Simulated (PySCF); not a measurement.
# Changing the system itself: SbS⁻ (triplet), part 3 of 3

PySCF 2.14.0; each run moves one setting of the base script, with the edits that it forces. Earlier steps stand in the parts before.

## (6) Singlet

Edit 4 changes spin (2S): 2 → 0.

input.py

```python
from pyscf import gto, dft
from pyscf.geomopt.geometric_solver import optimize

mol = gto.M(
    atom='Sb 0 0 0; S 0 0 2.573',
    basis='lanl2dz',
    ecp={'Sb': 'lanl2dz', 'S': 'lanl2dz'},
    charge=-1,
    spin=0,
    verbose=3,
)
mf = dft.ROKS(mol, xc='wb97x')
mf.kernel()
g = mf.nuc_grad_method()
g.grid_response = True
mol_eq = optimize(g.as_scanner(), maxsteps=30)
print('optimised geometry (angstrom)')
print(mol_eq.tostring('raw'))
print('orbital energies (hartree):', mf.mo_energy[..., max(0, mol.nelec[1]-3):mol.nelec[0]+3].round(4))
```

The run is started by

```bash
$ python input.py
```

What it wrote:

```text
converged SCF energy = -15.5078420887375
input.py

Current date and time:

#|     Arguments passed to driver run_optimizer():      |#
logIni                    <dir>
maxiter                   30
----------------------------------------------------------
Custom engine selected.
Bonds will be generated from interatomic distances less than 1.20 times sum of covalent radii
6 internal coordinates being used (instead of 6 Cartesians)
Internal coordinate system (atoms numbered from 1):
Distance 1-2
Translation-X 1-2
Translation-Y 1-2
Translation-Z 1-2
Rotation-A 1-2
Rotation-B 1-2
Rotation-C 1-2
> ===== Optimization Info: ====
> Job type: Energy minimization
> Maximum number of optimization cycles: 30
> Initial / maximum trust radius (Angstrom): 0.100 / 0.300
> Convergence Criteria:
> Will converge when all 5 criteria are reached:
>  |Delta-E| < 1.00e-06
>  RMS-Grad  < 3.00e-04
>  Max-Grad  < 4.50e-04
>  RMS-Disp  < 1.20e-03
>  Max-Disp  < 1.80e-03
> === End Optimization Info ===

Geometry optimization cycle 1
Cartesian coordinates (Angstrom)
 Atom        New coordinates             dX        dY        dZ
  Sb   0.000000   0.000000   0.000000    0.000000  0.000000  0.000000
   S   0.000000   0.000000   2.573000    0.000000  0.000000  0.000000

WARN: Mole.unit (angstrom) is changed to Bohr

converged SCF energy = -15.507842088739
--------------- ROKS_Scanner gradients ---------------
         x                y                z
0 Sb     0.0000000000     0.0000000000    -0.0374913720
1 S    -0.0000000000    -0.0000000000     0.0374913720
----------------------------------------------
cycle 1: E = -15.5078420887  dE = -15.5078  norm(grad) = 0.0530208
Step    0 : Gradient = 3.749e-02/3.749e-02 (rms/max) Energy = -15.5078420887
Hessian Eigenvalues: 5.00000e-02 5.00000e-02 5.00000e-02 ... 5.00000e-02 5.00000e-02 7.94779e-02

Geometry optimization cycle 2
Cartesian coordinates (Angstrom)
 Atom        New coordinates             dX        dY        dZ
  Sb  -0.000000  -0.000000   0.100000   -0.000000 -0.000000  0.100000
   S   0.000000   0.000000   2.473000    0.000000  0.000000 -0.100000
converged SCF energy = -15.5148485543225
--------------- ROKS_Scanner gradients ---------------
         x                y                z
0 Sb     0.0000000000    -0.0000000000     0.0057522278
1 S    -0.0000000000     0.0000000000    -0.0057522278
----------------------------------------------
cycle 2: E = -15.5148485543  dE = -0.00700647  norm(grad) = 0.00813488
Step    1 : Displace = 1.000e-01/1.000e-01 (rms/max) Trust = 1.000e-01 (=) Grad = 5.752e-03/5.752e-03 (rms/max) E (change) = -15.5148485543 (-7.006e-03) Quality = 0.825
Hessian Eigenvalues: 5.00000e-02 5.00000e-02 5.00000e-02 ... 5.00000e-02 5.00000e-02 1.14418e-01

Geometry optimization cycle 3
Cartesian coordinates (Angstrom)
 Atom        New coordinates             dX        dY        dZ
  Sb  -0.000000   0.000000   0.086698   -0.000000  0.000000 -0.013302
   S   0.000000  -0.000000   2.486302    0.000000 -0.000000  0.013302
converged SCF energy = -15.5149370606051
--------------- ROKS_Scanner gradients ---------------
         x                y                z
0 Sb     0.0000000000     0.0000000000    -0.0020621604
1 S    -0.0000000000    -0.0000000000     0.0020621604
----------------------------------------------
cycle 3: E = -15.5149370606  dE = -8.85063e-05  norm(grad) = 0.00291634
Step    2 : Displace = 1.330e-02/1.330e-02 (rms/max) Trust = 1.414e-01 (+) Grad = 2.062e-03/2.062e-03 (rms/max) E (change) = -15.5149370606 (-8.851e-05) Quality = 0.612
Hessian Eigenvalues: 5.00000e-02 5.00000e-02 5.00000e-02 ... 5.00000e-02 5.00000e-02 1.55436e-01

Geometry optimization cycle 4
Cartesian coordinates (Angstrom)
 Atom        New coordinates             dX        dY        dZ
  Sb  -0.000000   0.000000   0.090208   -0.000000 -0.000000  0.003510
   S   0.000000  -0.000000   2.482792    0.000000  0.000000 -0.003510
converged SCF energy = -15.5149514810445
--------------- ROKS_Scanner gradients ---------------
         x                y                z
0 Sb    -0.0000000000    -0.0000000000    -0.0000855399
1 S     0.0000000000     0.0000000000     0.0000855399
----------------------------------------------
cycle 4: E = -15.514951481  dE = -1.44204e-05  norm(grad) = 0.000120972
Step    3 : Displace = 3.510e-03/3.510e-03 (rms/max) Trust = 1.414e-01 (=) Grad = 8.554e-05/8.554e-05 (rms/max) E (change) = -15.5149514810 (-1.442e-05) Quality = 1.054
Hessian Eigenvalues: 5.00000e-02 5.00000e-02 5.00000e-02 ... 5.00000e-02 5.00000e-02 1.48988e-01

Geometry optimization cycle 5
Cartesian coordinates (Angstrom)
 Atom        New coordinates             dX        dY        dZ
  Sb  -0.000000   0.000000   0.090360    0.000000  0.000000  0.000152
   S   0.000000  -0.000000   2.482640   -0.000000 -0.000000 -0.000152
converged SCF energy = -15.5149515110321
--------------- ROKS_Scanner gradients ---------------
         x                y                z
0 Sb    -0.0000000000    -0.0000000000     0.0000011376
1 S     0.0000000000     0.0000000000    -0.0000011376
----------------------------------------------
cycle 5: E = -15.514951511  dE = -2.99875e-08  norm(grad) = 1.60887e-06
Step    4 : Displace = 1.519e-04/1.519e-04 (rms/max) Trust = 2.000e-01 (+) Grad = 1.138e-06/1.138e-06 (rms/max) E (change) = -15.5149515110 (-2.999e-08) Quality = 1.221
Hessian Eigenvalues: 5.00000e-02 5.00000e-02 5.00000e-02 ... 5.00000e-02 5.00000e-02 1.48988e-01
Converged! =D

    #| If this code has benefited your research, please support us by citing: |#
    #| Wang, L.-P.; Song, C.C. (2016) "Geometry optimization made simple with |#
    #| translation and rotation coordinates", J. Chem, Phys. 144, 214108.     |#
    #|                                     |#
optimised geometry (angstrom)
Sb         -0.00000000        0.00000000        0.09036027
S           0.00000000       -0.00000000        2.48263973
orbital energies (hartree): [-0.1329 -0.1249 -0.0511  0.126   0.2214  0.5558]
```

It took 5.4 s on 1 thread, shared host.

Outcome: at the starting geometry E(SCF) = -15.507842 Eh (+0.8233 eV from the base), optimised bond 2.392 Å in 5 steps; the optimisation lowers the energy by 0.193 eV.

This is not the lowest spin state: the same input with spin=2 ends 0.82 eV lower.

Along the way:

```csv
step,energy from step 1 (hartree)
1,0.000000
2,-0.007006
3,-0.007095
4,-0.007109
5,-0.007109
```

The bond:

```csv
bond,before (Å),after (Å),change (Å)
Sb1–S2,2.573,2.392,-0.181
```

## (7) Comparison

What follows sums up all 3 parts.

```csv
run,E(SCF) (hartree),from base (eV),after the SCF
base,-15.538097,0,"bond 2.395 Å, -0.185 eV"
bond 2.753 Å,-15.522342,+0.4287,"bond 2.395 Å, -0.614 eV"
electric field 0.05 a.u.,-15.513802,not comparable,n/a
bond 0.3 Å (poor choice),24.898896,+1100.3466,"bond 2.395 Å, -1100.532 eV"
singlet,-15.507842,+0.8233,"bond 2.392 Å, -0.193 eV"
```

SCF columns refer to the geometry typed in the script.

What this shows: The largest comparable shift of the SCF energy, +1100.347 eV, comes with the run “bond 0.3 Å”. The singlet solution found lies 0.82 eV above the base triplet at this geometry and level. Rows marked «poor choice» come from settings spoiled on purpose.
